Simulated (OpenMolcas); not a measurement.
# CoN2H6Cl2 (SMILES [NH3]->[Co](<-[NH3])([Cl])[Cl]), step by step, part 2 of 2

OpenMolcas 26.06. Earlier steps stand in the parts before.

## (4) A single-point energy at CASPT2(7,5)/ANO-R1 (sfX2C, RICD fitting, ipea shift 0.25 Eh, pt2 variant SS) (run 9)

Contents of struct.xyz:

```xyz
11

Co     0.751890     0.002740     0.527900
Cl     0.154340     0.010800     2.490620
Cl     2.386480    -0.000800    -0.713500
N     -0.306510     1.928950    -0.221820
H      0.145650     2.708810     0.245240
H     -1.293620     1.959310     0.008830
H     -0.199350     2.060360    -1.221910
N     -0.303840    -1.931220    -0.204480
H     -0.412300    -1.969070    -1.212020
H     -1.211760    -2.062870     0.227980
H      0.289030    -2.707020     0.073150
```

Contents of step9.inp:

```
* Cl2CoH6N2 CASPT2
>>> EXPORT MOLCAS_PRINT=2
&GATEWAY
Coord
struct.xyz
Basis
ANO-R1
Group
NoSym
RICD
&SEWARD
&RASSCF
FileOrb
$CurrDir/step2.RasOrb
Spin
4
Nactel
7 0 0
Inactive
37
Ras2
5
OrbListing
NoCore
OrbAppear
Compact
&CASPT2
Imaginary
0.2
```

The run is started by

```
$ export MOLCAS_MEM=1860
$ pymolcas step9.inp > step9.log
```

The log of the run, cut to the lines that bear on the results:

```text
--- Start Module: gateway ---
[...]
--- Stop Module: gateway /rc=_RC_ALL_IS_WELL_ ---
[...]
      Basis functions          125
[...]
--- Start Module: rasscf ---
[...]
      Number of active orbitals                  5
[...]
      Spin quantum number                      1.5
[...]
      Active orbitals                            5
[...]
      Number of CSFs                            10
[...]
      Number of root(s) required                 1
[...]
      Convergence after 19 iterations
[...]
      printout of CI-coefficients larger than  0.05 for root  1
      energy=   -2426.416587
      conf/sym  11111     Coeff  Weight
             4  2uuu2  -0.13564 0.01840
             5  u22uu   0.99076 0.98160
      Natural orbitals and occupation numbers for root  1
      sym 1:   1.018399   1.981601   1.981601   1.000000   1.018399
      ************************************************************************************************************************
      *                                                    Final results                                                     *
[...]
::    RASSCF root number  1 Total energy:  -2426.41658719
[...]
      Total electronic charge=   81.000000
      Total            charge=   -0.000000
[...]
      Dipole Moment (debye):
      Origin of the operator (angstrom)=    0.7483    0.0029    0.5241
                   X= -5.4848E+00               Y= -2.3566E-02               Z= -3.8299E+00           Total=  6.6897E+00
      Quadrupole Moment (debye*angstrom):
[...]
--- Stop Module: rasscf /rc=_RC_ALL_IS_WELL_ ---
[...]
--- Start Module: caspt2 ---
[...]
      E2 (Variational):          -1.0883657009
      Total energy:           -2427.5049528866
[...]
      Reference weight:           0.76329
[...]
::    CASPT2 Root  1     Total energy:  -2427.50495289
[...]
--- Stop Module: caspt2 /rc=_RC_ALL_IS_WELL_ ---
[...]
```

Run time: 32 s. Hardware: 1 thread of Arm Neoverse V1, shared host; peak memory 0.14 GiB.

## (5) A single-point energy at SC-NEVPT2(7,5)/ANO-R1 (sfX2C, RICD fitting, pt2 variant SC-NEVPT2) (run 10)

struct.xyz is that of step 4.

Contents of step10.inp:

```
&gateway
  coord=struct.xyz
  basis=ANO-R1
  group=NoSym
  ricd

&seward

&rasscf
  fileorb=$CurrDir/step2.RasOrb
  spin=4
  nactel=7 0 0
  inactive=37
  ras2=5
  orblisting=NoCore
  orbappear=Compact

&caspt2
  sc-nevpt2
```

The run is started by

```
$ export MOLCAS_MEM=1860
$ pymolcas step10.inp > step10.log
```

The log of the run, cut to the lines that bear on the results:

```text
--- Start Module: gateway ---
[...]
--- Stop Module: gateway /rc=_RC_ALL_IS_WELL_ ---
[...]
      Basis functions          125
[...]
--- Start Module: rasscf ---
[...]
      Number of active orbitals                  5
[...]
      Spin quantum number                      1.5
[...]
      Active orbitals                            5
[...]
      Number of CSFs                            10
[...]
      Number of root(s) required                 1
[...]
      Convergence after 19 iterations
[...]
      printout of CI-coefficients larger than  0.05 for root  1
      energy=   -2426.416587
      conf/sym  11111     Coeff  Weight
             4  2uuu2  -0.13564 0.01840
             5  u22uu   0.99076 0.98160
      Natural orbitals and occupation numbers for root  1
      sym 1:   1.018399   1.981601   1.981601   1.000000   1.018399
      ************************************************************************************************************************
      *                                                    Final results                                                     *
[...]
::    RASSCF root number  1 Total energy:  -2426.41658719
[...]
      Total electronic charge=   81.000000
      Total            charge=   -0.000000
[...]
      Dipole Moment (debye):
      Origin of the operator (angstrom)=    0.7483    0.0029    0.5241
                   X= -5.4848E+00               Y= -2.3566E-02               Z= -3.8299E+00           Total=  6.6897E+00
      Quadrupole Moment (debye*angstrom):
[...]
--- Stop Module: rasscf /rc=_RC_ALL_IS_WELL_ ---
[...]
--- Start Module: caspt2 ---
[...]
      E2 (Variational):          -1.0532998751
[...]
      E2 (Variational):          -1.0532703077
      Total energy:           -2427.4698574934
[...]
      Reference weight:           0.77177
[...]
::    SC-NEVPT2 Root  1     Total energy:  -2427.46985749
[...]
--- Stop Module: caspt2 /rc=_RC_ALL_IS_WELL_ ---
[...]
```

Run time: 30 s. Hardware: 1 thread of Arm Neoverse V1, shared host; peak memory 0.14 GiB.

## (6) All runs side by side

| run | level | integral approximation | task | partner | energy (Eh) | dipole moment (D) of the reference | wall time |
| --- | --- | --- | --- | --- | --- | --- | --- |
| 1 | ROHF/ANO-R0 (sfX2C) | none | energy | base | -2425.526917 | 6.99 | 9 s |
| 2 | CASSCF(7,5)/ANO-R1 (sfX2C, RICD fitting, 10 states averaged) | RICD | excited | base | -2426.413095 | 6.65 | 39 s |
| 3 | CASSCF(7,5)/ANO-R1 (sfX2C, RICD fitting, multiplet size 4, 10 states averaged, second multiplicity 2, second roots 5) | RICD | magnetism | base | -2426.413095 | – | 37 s |
| 4 | CASPT2(7,5)/ANO-R1 (sfX2C, RICD fitting, ipea shift 0.25 Eh, multiplet size 4, pt2 variant MS, 10 states averaged) | RICD | magnetism | base | -2427.507556 | – | 1.9 min |
| 5 | PC-NEVPT2(7,5)/ANO-R1 (sfX2C, RICD fitting, pt2 variant QD-PC-NEVPT2, 10 states averaged) | RICD | excited | base | -2427.472026 | 6.65 | 49 s |
| 6 | MC-PDFT[tPBE](7,5)/ANO-R1 (sfX2C, RICD fitting, 10 states averaged) | RICD | excited | base | -2429.108563 | 6.65 | 49 s |
| 7 | CASPT2(7,5)/ANO-R1 (sfX2C, RICD fitting, ipea shift 0.25 Eh, pt2 variant SS) | RICD | energy | other spin | -2427.433470 | 6.58 | 32 s |
| 8 | SC-NEVPT2(7,5)/ANO-R1 (sfX2C, RICD fitting, pt2 variant SC-NEVPT2) | RICD | energy | other spin | -2427.409372 | 6.58 | 30 s |
| 9 | CASPT2(7,5)/ANO-R1 (sfX2C, RICD fitting, ipea shift 0.25 Eh, pt2 variant SS) | RICD | energy | base | -2427.504953 | 6.69 | 32 s |
| 10 | SC-NEVPT2(7,5)/ANO-R1 (sfX2C, RICD fitting, pt2 variant SC-NEVPT2) | RICD | energy | base | -2427.469857 | 6.69 | 30 s |

## (7) What came out

This closing draws on all 2 parts.

| quantity | value |
| --- | --- |
| run 10, SC-NEVPT2(7,5)/ANO-R1: total energy | -2427.46986 Eh |
| run 10, SC-NEVPT2(7,5)/ANO-R1: dipole moment (CASSCF density) | 6.69 D |

In run 1 the basis is minimal, so the values are rough. All runs together took 7 min, the longest 1.9 min.
